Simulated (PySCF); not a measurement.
# CH₅ClO₂Si: core binding energies at several levels of theory, part 3 of 3

PySCF 2.14.0. Atoms count from 0. The steps go on from the part before.

**9. Core-electron binding energies: SCAN, X2C**

What the job is given:

```
{"job": {"kind": "xps", "basis": "def2-TZVP"}, "charge": 0, "multiplicity": 1}
O     -0.769708    -1.743662    -0.361200
Si    -0.175646    -0.213457    -0.552635
O     -1.437379     0.858855    -0.593979
C      0.879564     0.137171     0.962700
Cl     1.305111     1.885715     0.899021
H     -1.340980    -2.092719    -1.050900
H      0.657845    -0.104254    -1.784445
H     -1.196212     1.771431    -0.399793
H      0.326043    -0.040074     1.896232
H      1.815728    -0.436999     0.997275
```

Level: delta-SCF UKS SCAN, def2-TZVP on the ionised atom, pcseg-1 elsewhere, spin-free X2C.

Output:

```text
ground state, core basis on atom 0 (O), 120 functions
  cycle   1  E = -943.02795650  |g| = 1.03e+00
  cycle   2  E = -942.52111008  |g| = 1.91e+00
  cycle   3  E = -943.21471346  |g| = 1.40e-01
  cycle   4  E = -943.21865818  |g| = 6.87e-02
  cycle   5  E = -943.21962193  |g| = 2.40e-02
  cycle   6  E = -943.21974002  |g| = 5.91e-03
  cycle   7  E = -943.21974647  |g| = 2.39e-03
  cycle   8  E = -943.21974940  |g| = 9.48e-04
  cycle   9  E = -943.21974741  |g| = 1.30e-04
  E(ground) = -943.26135713 Eh
hole in O 1s of atom 0
  cycle   1  E = -922.60633230  |g| = 2.13e+00
  cycle   2  E = -920.09298753  |g| = 2.35e+00
  cycle   3  E = -922.93930405  |g| = 8.43e-01
  cycle   4  E = -923.36412796  |g| = 2.15e-01
  cycle   5  E = -923.37599518  |g| = 1.41e-01
  cycle   6  E = -923.38644914  |g| = 5.07e-02
  cycle   7  E = -923.38779724  |g| = 7.49e-03
  cycle   8  E = -923.38782221  |g| = 3.60e-03
  cycle   9  E = -923.38782700  |g| = 1.59e-03
  cycle  10  E = -923.38782628  |g| = 3.16e-04
  E(ion) = -923.42975992 Eh   <S^2> = 0.7606   hole on atom = 1.000   binding energy = 539.645 eV
ground state, core basis on atom 1 (Si), 122 functions
  cycle   1  E = -943.23246723  |g| = 9.98e-02
  cycle   2  E = -943.22970283  |g| = 1.56e-01
  cycle   3  E = -943.23414378  |g| = 1.85e-02
  cycle   4  E = -943.23420527  |g| = 2.46e-03
  cycle   5  E = -943.23420655  |g| = 1.17e-03
  cycle   6  E = -943.23420622  |g| = 5.67e-04
  cycle   7  E = -943.23420695  |g| = 6.32e-05
  E(ground) = -943.23736310 Eh
hole in Si 1s of atom 1
  cycle   1  E = -874.24934907  |g| = 2.95e+00
  cycle   2  E = -874.26133247  |g| = 1.79e+00
  cycle   3  E = -874.81689286  |g| = 8.27e-01
  cycle   4  E = -875.14443725  |g| = 2.63e-01
  cycle   5  E = -875.16499804  |g| = 1.13e-01
  cycle   6  E = -875.17123430  |g| = 1.36e-02
  cycle   7  E = -875.17131095  |g| = 7.21e-03
  cycle   8  E = -875.17132879  |g| = 4.17e-03
  cycle   9  E = -875.17133510  |g| = 7.44e-04
  cycle  10  E = -875.17133535  |g| = 3.42e-04
  E(ion) = -875.18175538 Eh   <S^2> = 0.7518   hole on atom = 1.000   binding energy = 1851.887 eV
hole in Si 2p of atom 1
  cycle   1  E = -938.93087285  |g| = 1.19e+00
  cycle   2  E = -938.75961657  |g| = 1.11e+00
  cycle   3  E = -939.15913715  |g| = 4.17e-01
  cycle   4  E = -939.23300519  |g| = 1.33e-01
  cycle   5  E = -939.23927698  |g| = 3.95e-02
  cycle   6  E = -939.24004264  |g| = 9.28e-03
  cycle   7  E = -939.24008523  |g| = 3.77e-03
  cycle   8  E = -939.24009005  |g| = 1.96e-03
  cycle   9  E = -939.24009154  |g| = 4.10e-04
  E(ion) = -939.25428671 Eh   <S^2> = 0.7517   hole on atom = 1.003   binding energy = 108.385 eV
  2p3/2 = 108.216 eV   2p1/2 = 108.830 eV
ground state, core basis on atom 3 (C), 120 functions
  cycle   1  E = -943.19394522  |g| = 3.03e-02
  cycle   2  E = -943.19400860  |g| = 2.53e-02
  cycle   3  E = -943.19414667  |g| = 9.14e-03
  cycle   4  E = -943.19416279  |g| = 2.40e-03
  cycle   5  E = -943.19416530  |g| = 3.69e-04
  E(ground) = -943.23780442 Eh
hole in C 1s of atom 3
  cycle   1  E = -931.89701733  |g| = 1.47e+00
  cycle   2  E = -929.53559004  |g| = 2.24e+00
  cycle   3  E = -932.10964128  |g| = 8.51e-01
  cycle   4  E = -932.39238768  |g| = 3.72e-01
  cycle   5  E = -932.44687357  |g| = 1.20e-01
  cycle   6  E = -932.45300726  |g| = 2.82e-02
  cycle   7  E = -932.45337973  |g| = 8.51e-03
  cycle   8  E = -932.45342045  |g| = 5.82e-03
  cycle   9  E = -932.45344202  |g| = 2.50e-03
  cycle  10  E = -932.45344927  |g| = 1.56e-03
  cycle  11  E = -932.45345286  |g| = 4.80e-04
  E(ion) = -932.49267947 Eh   <S^2> = 0.7771   hole on atom = 1.000   binding energy = 292.390 eV
ground state, core basis on atom 4 (Cl), 122 functions
  cycle   1  E = -943.20036887  |g| = 4.08e-02
  cycle   2  E = -943.20031186  |g| = 3.17e-02
  cycle   3  E = -943.20050138  |g| = 1.22e-02
  cycle   4  E = -943.20054084  |g| = 3.32e-03
  cycle   5  E = -943.20054525  |g| = 4.30e-04
  E(ground) = -943.23029331 Eh
hole in Cl 1s of atom 4
  cycle   1  E = -837.98491972  |g| = 3.72e+00
  cycle   2  E = -836.64520685  |g| = 2.17e+00
  cycle   3  E = -832.63121843  |g| = 2.95e+00
  cycle   4  E = -838.84022449  |g| = 7.18e-01
  cycle   5  E = -839.00053626  |g| = 3.51e-01
  cycle   6  E = -839.06289703  |g| = 1.52e-01
  cycle   7  E = -839.07397665  |g| = 5.76e-02
  cycle   8  E = -839.07525632  |g| = 2.38e-02
  cycle   9  E = -839.07548944  |g| = 6.07e-03
  cycle  10  E = -839.07550205  |g| = 3.10e-03
  cycle  11  E = -839.07550314  |g| = 5.52e-04
  cycle  12  E = -839.07550301  |g| = 1.36e-04
  E(ion) = -839.11586184 Eh   <S^2> = 0.7523   hole on atom = 1.000   binding energy = 2833.098 eV
hole in Cl 2p of atom 4
  cycle   1  E = -935.11934157  |g| = 1.62e+00
  cycle   2  E = -933.36587154  |g| = 1.75e+00
  cycle   3  E = -934.86918525  |g| = 1.21e+00
  cycle   4  E = -935.50261704  |g| = 3.19e-01
  cycle   5  E = -935.55733014  |g| = 1.48e-01
  cycle   6  E = -935.56638328  |g| = 4.38e-02
  cycle   7  E = -935.56718378  |g| = 2.07e-02
  cycle   8  E = -935.56734476  |g| = 6.42e-03
  cycle   9  E = -935.56736212  |g| = 2.01e-03
  cycle  10  E = -935.56736196  |g| = 7.15e-04
  cycle  11  E = -935.56736284  |g| = 1.56e-04
  E(ion) = -935.60560361 Eh   <S^2> = 0.7514   hole on atom = 1.001   binding energy = 207.478 eV
  2p3/2 = 206.881 eV   2p1/2 = 208.503 eV
```

Wall time 28 s (1 thread of Arm Neoverse V1, shared host); peak memory 0.51 GiB.

Binding energies by hole, beside the orbital energy of the ground state; the difference holds orbital relaxation and, for a density functional, its self-interaction error:

| hole | stands for | environment | ΔSCF (eV; 2p as the shell's mean) | −ε (eV) | ⟨S²⟩ |
| --- | --- | --- | --- | --- | --- |
| O1s on O0 | O0, O2 | oxygen bonded to Si, H | 539.65 | 516.9 | 0.761 |
| Si1s on Si1 | Si1 | silicon bonded to C, 2 O, H | 1851.89 | 1795.4 | 0.752 |
| Si2p on Si1 | Si1 | silicon bonded to C, 2 O, H | 108.42 | 97.2 | 0.752 |
| C1s on C3 | C3 | sp3 CH2 bonded to Cl and Si | 292.39 | 275.0 | 0.777 |
| Cl1s on Cl4 | Cl4 | chlorine bonded to C | 2833.10 | 2764.5 | 0.752 |
| Cl2p on Cl4 | Cl4 | chlorine bonded to C | 207.42 | 193.8 | 0.751 |

Each hole run stands for the others of its class of like atoms.

With the spin-orbit splitting: Si1 2p3/2 108.22, 2p1/2 108.83 eV; Cl4 2p3/2 206.88, 2p1/2 208.50 eV. The table gives each 2p level as the mean over the whole 2p shell (two parts 2p3/2, one part 2p1/2), which differs a little from the single hole in the log.

**10. X-ray photoelectron lines: SCAN, non-relativistic**

The job, as its differences from that of step 9:

```diff
@@ -1,2 +1,2 @@
-{"job": {"kind": "xps", "basis": "def2-TZVP"}, "charge": 0, "multiplicity": 1}
+{"job": {"kind": "xps", "x2c": false}, "charge": 0, "multiplicity": 1}
 O     -0.769708    -1.743662    -0.361200
```

With the program's defaults for keys left out, this is: delta-SCF UKS SCAN, pcX-2 on the ionised atom, pcseg-1 elsewhere, non-relativistic.

Output:

```text
ground state, core basis on atom 0 (O), 134 functions
  cycle   1  E = -941.10929426  |g| = 1.03e+00
  cycle   2  E = -940.60868181  |g| = 1.91e+00
  cycle   3  E = -941.29365774  |g| = 1.42e-01
  cycle   4  E = -941.29735932  |g| = 7.11e-02
  cycle   5  E = -941.29835878  |g| = 2.48e-02
  cycle   6  E = -941.29847438  |g| = 7.37e-03
  cycle   7  E = -941.29848390  |g| = 3.12e-03
  cycle   8  E = -941.29848891  |g| = 1.02e-03
  cycle   9  E = -941.29848769  |g| = 1.29e-04
  E(ground) = -941.34001560 Eh
hole in O 1s of atom 0
  cycle   1  E = -920.69872604  |g| = 2.21e+00
  cycle   2  E = -918.13805378  |g| = 2.59e+00
  cycle   3  E = -921.12231551  |g| = 7.77e-01
  cycle   4  E = -921.47441617  |g| = 2.40e-01
  cycle   5  E = -921.49513041  |g| = 1.34e-01
  cycle   6  E = -921.50403284  |g| = 5.31e-02
  cycle   7  E = -921.50550739  |g| = 7.85e-03
  cycle   8  E = -921.50553208  |g| = 4.07e-03
  cycle   9  E = -921.50553812  |g| = 1.78e-03
  cycle  10  E = -921.50553798  |g| = 3.64e-04
  E(ion) = -921.54698851 Eh   <S^2> = 0.7613   hole on atom = 1.000   binding energy = 538.596 eV
ground state, core basis on atom 1 (Si), 145 functions
  cycle   1  E = -941.31995630  |g| = 7.52e-02
  cycle   2  E = -941.31834212  |g| = 1.19e-01
  cycle   3  E = -941.32093218  |g| = 1.24e-02
  cycle   4  E = -941.32096083  |g| = 4.32e-03
  cycle   5  E = -941.32096330  |g| = 1.31e-03
  cycle   6  E = -941.32096520  |g| = 4.10e-04
  E(ground) = -941.32489060 Eh
hole in Si 1s of atom 1
  cycle   1  E = -872.52288548  |g| = 4.32e+00
  cycle   2  E = -872.55697853  |g| = 2.19e+00
  cycle   3  E = -873.10437268  |g| = 9.58e-01
  cycle   4  E = -873.49989739  |g| = 3.94e-01
  cycle   5  E = -873.54939489  |g| = 1.45e-01
  cycle   6  E = -873.55918104  |g| = 2.29e-02
  cycle   7  E = -873.55936256  |g| = 1.11e-02
  cycle   8  E = -873.55941245  |g| = 5.86e-03
  cycle   9  E = -873.55942541  |g| = 1.77e-03
  cycle  10  E = -873.55942676  |g| = 3.09e-04
  E(ion) = -873.56953538 Eh   <S^2> = 0.7521   hole on atom = 1.000   binding energy = 1843.717 eV
hole in Si 2p of atom 1
  cycle   1  E = -937.02000359  |g| = 1.23e+00
  cycle   2  E = -936.84787511  |g| = 1.18e+00
  cycle   3  E = -937.26173691  |g| = 4.01e-01
  cycle   4  E = -937.32668761  |g| = 1.39e-01
  cycle   5  E = -937.33298999  |g| = 4.69e-02
  cycle   6  E = -937.33405442  |g| = 9.05e-03
  cycle   7  E = -937.33408792  |g| = 5.16e-03
  cycle   8  E = -937.33409765  |g| = 2.47e-03
  cycle   9  E = -937.33409969  |g| = 3.64e-04
  E(ion) = -937.34840427 Eh   <S^2> = 0.7519   hole on atom = 1.003   binding energy = 108.206 eV
  2p3/2 = 108.032 eV   2p1/2 = 108.651 eV
ground state, core basis on atom 3 (C), 134 functions
  cycle   1  E = -941.27084555  |g| = 5.25e-02
  cycle   2  E = -941.27071436  |g| = 4.61e-02
  cycle   3  E = -941.27106652  |g| = 2.07e-02
  cycle   4  E = -941.27114574  |g| = 4.89e-03
  cycle   5  E = -941.27115150  |g| = 6.68e-04
  cycle   6  E = -941.27115151  |g| = 3.24e-04
  E(ground) = -941.31471029 Eh
hole in C 1s of atom 3
  cycle   1  E = -929.97622876  |g| = 1.50e+00
  cycle   2  E = -927.71152268  |g| = 2.39e+00
  cycle   3  E = -930.28214278  |g| = 7.55e-01
  cycle   4  E = -930.48836961  |g| = 3.87e-01
  cycle   5  E = -930.54400129  |g| = 1.11e-01
  cycle   6  E = -930.54852633  |g| = 3.35e-02
  cycle   7  E = -930.54901172  |g| = 1.10e-02
  cycle   8  E = -930.54907370  |g| = 7.04e-03
  cycle   9  E = -930.54909868  |g| = 2.90e-03
  cycle  10  E = -930.54910821  |g| = 1.68e-03
  cycle  11  E = -930.54911172  |g| = 5.13e-04
  cycle  12  E = -930.54911327  |g| = 1.31e-04
  E(ion) = -930.58848156 Eh   <S^2> = 0.7796   hole on atom = 1.000   binding energy = 291.876 eV
ground state, core basis on atom 4 (Cl), 145 functions
  cycle   1  E = -941.29077697  |g| = 3.22e-02
  cycle   2  E = -941.29079211  |g| = 1.50e-02
  cycle   3  E = -941.29081562  |g| = 1.02e-02
  cycle   4  E = -941.29083658  |g| = 2.72e-03
  cycle   5  E = -941.29083818  |g| = 7.02e-04
  cycle   6  E = -941.29083798  |g| = 1.19e-04
  E(ground) = -941.31971633 Eh
hole in Cl 1s of atom 4
  cycle   1  E = -836.46639076  |g| = 5.42e+00
  cycle   2  E = -835.22621857  |g| = 2.54e+00
  cycle   3  E = -825.71365468  |g| = 3.56e+00
  cycle   4  E = -837.46942993  |g| = 7.14e-01
  cycle   5  E = -837.56709652  |g| = 4.96e-01
  cycle   6  E = -837.68155022  |g| = 1.23e-01
  cycle   7  E = -837.68872958  |g| = 5.06e-02
  cycle   8  E = -837.68953355  |g| = 2.52e-02
  cycle   9  E = -837.68978942  |g| = 4.75e-03
  cycle  10  E = -837.68979629  |g| = 3.23e-03
  cycle  11  E = -837.68980095  |g| = 5.70e-04
  cycle  12  E = -837.68980036  |g| = 1.12e-04
  E(ion) = -837.72768455 Eh   <S^2> = 0.7527   hole on atom = 1.000   binding energy = 2818.883 eV
hole in Cl 2p of atom 4
  cycle   1  E = -933.22206643  |g| = 1.70e+00
  cycle   2  E = -931.50074115  |g| = 1.83e+00
  cycle   3  E = -932.96806729  |g| = 1.23e+00
  cycle   4  E = -933.61890182  |g| = 3.10e-01
  cycle   5  E = -933.66934646  |g| = 1.39e-01
  cycle   6  E = -933.67708945  |g| = 4.02e-02
  cycle   7  E = -933.67769568  |g| = 2.11e-02
  cycle   8  E = -933.67786386  |g| = 6.01e-03
  cycle   9  E = -933.67787797  |g| = 1.78e-03
  cycle  10  E = -933.67787975  |g| = 6.82e-04
  cycle  11  E = -933.67787957  |g| = 1.32e-04
  E(ion) = -933.71575200 Eh   <S^2> = 0.7516   hole on atom = 1.001   binding energy = 206.914 eV
  2p3/2 = 206.309 eV   2p1/2 = 207.936 eV
```

It took 30 s on 1 thread of Arm Neoverse V1, shared host; peak memory 0.51 GiB.

The holes in one table. −ε is the ground-state orbital energy:

| hole | stands for | environment | ΔSCF (eV; 2p as the shell's mean) | −ε (eV) | ⟨S²⟩ |
| --- | --- | --- | --- | --- | --- |
| O1s on O0 | O0, O2 | oxygen bonded to Si, H | 538.60 | 516.6 | 0.761 |
| Si1s on Si1 | Si1 | silicon bonded to C, 2 O, H | 1843.72 | 1790.3 | 0.752 |
| Si2p on Si1 | Si1 | silicon bonded to C, 2 O, H | 108.24 | 97.2 | 0.752 |
| C1s on C3 | C3 | sp3 CH2 bonded to Cl and Si | 291.88 | 275.0 | 0.780 |
| Cl1s on Cl4 | Cl4 | chlorine bonded to C | 2818.88 | 2753.8 | 0.753 |
| Cl2p on Cl4 | Cl4 | chlorine bonded to C | 206.85 | 193.5 | 0.752 |

Each hole run stands for the others of its class of like atoms.

With the spin-orbit splitting: Si1 2p3/2 108.03, 2p1/2 108.65 eV; Cl4 2p3/2 206.31, 2p1/2 207.94 eV. The table gives each 2p level as the mean over the whole 2p shell (two parts 2p3/2, one part 2p1/2), which differs a little from the single hole in the log.

**11. Outcome**

The summary covers parts 1 to 3.

```
                                           quantity                 value
                                        point group                    C1
               rotational constants (main isotopes)  6.35, 1.76, 1.47 GHz
                   O1s binding energies, SCAN/pcX-2          O0 538.97 eV
                  Si1s binding energies, SCAN/pcX-2        Si1 1848.06 eV
                  Si2p binding energies, SCAN/pcX-2         Si1 108.19 eV
                   C1s binding energies, SCAN/pcX-2          C3 291.98 eV
                  Cl1s binding energies, SCAN/pcX-2        Cl4 2828.93 eV
                  Cl2p binding energies, SCAN/pcX-2         Cl4 206.87 eV
                  O1s binding energies, B3LYP/pcX-2          O0 538.76 eV
                 Si1s binding energies, B3LYP/pcX-2        Si1 1846.74 eV
                 Si2p binding energies, B3LYP/pcX-2         Si1 108.19 eV
                  C1s binding energies, B3LYP/pcX-2          C3 291.94 eV
                 Cl1s binding energies, B3LYP/pcX-2        Cl4 2826.55 eV
                 Cl2p binding energies, B3LYP/pcX-2         Cl4 206.46 eV
                   O1s binding energies, PBE0/pcX-2          O0 538.23 eV
                  Si1s binding energies, PBE0/pcX-2        Si1 1845.88 eV
                  Si2p binding energies, PBE0/pcX-2         Si1 107.84 eV
                   C1s binding energies, PBE0/pcX-2          C3 291.48 eV
                  Cl1s binding energies, PBE0/pcX-2        Cl4 2825.96 eV
                  Cl2p binding energies, PBE0/pcX-2         Cl4 206.29 eV
                    O1s binding energies, PBE/pcX-2          O0 537.92 eV
                   Si1s binding energies, PBE/pcX-2        Si1 1844.59 eV
                   Si2p binding energies, PBE/pcX-2         Si1 107.38 eV
                    C1s binding energies, PBE/pcX-2          C3 291.01 eV
                   Cl1s binding energies, PBE/pcX-2        Cl4 2824.49 eV
                   Cl2p binding energies, PBE/pcX-2         Cl4 205.85 eV
                     O1s binding energies, HF/pcX-2          O0 538.41 eV
                    Si1s binding energies, HF/pcX-2        Si1 1849.22 eV
                    Si2p binding energies, HF/pcX-2         Si1 107.89 eV
                     C1s binding energies, HF/pcX-2          C3 291.87 eV
                    Cl1s binding energies, HF/pcX-2        Cl4 2829.86 eV
                    Cl2p binding energies, HF/pcX-2         Cl4 206.25 eV
                   O1s binding energies, SCAN/pcX-1          O0 539.08 eV
                  Si1s binding energies, SCAN/pcX-1        Si1 1848.29 eV
                  Si2p binding energies, SCAN/pcX-1         Si1 108.53 eV
                   C1s binding energies, SCAN/pcX-1          C3 291.98 eV
                  Cl1s binding energies, SCAN/pcX-1        Cl4 2828.95 eV
                  Cl2p binding energies, SCAN/pcX-1         Cl4 206.97 eV
               O1s binding energies, SCAN/def2-TZVP          O0 539.65 eV
              Si1s binding energies, SCAN/def2-TZVP        Si1 1851.89 eV
              Si2p binding energies, SCAN/def2-TZVP         Si1 108.42 eV
               C1s binding energies, SCAN/def2-TZVP          C3 292.39 eV
              Cl1s binding energies, SCAN/def2-TZVP        Cl4 2833.10 eV
              Cl2p binding energies, SCAN/def2-TZVP         Cl4 207.42 eV
 O1s binding energies, SCAN/pcX-2, non-relativistic          O0 538.60 eV
Si1s binding energies, SCAN/pcX-2, non-relativistic        Si1 1843.72 eV
Si2p binding energies, SCAN/pcX-2, non-relativistic         Si1 108.24 eV
 C1s binding energies, SCAN/pcX-2, non-relativistic          C3 291.88 eV
Cl1s binding energies, SCAN/pcX-2, non-relativistic        Cl4 2818.88 eV
Cl2p binding energies, SCAN/pcX-2, non-relativistic         Cl4 206.85 eV
```

What this shows: The optimisation took 5 steps and gained 0.123 eV; among the close pairs (by a distance rule), Si1–C3 changed most, from 1.933 to 1.880 Å.
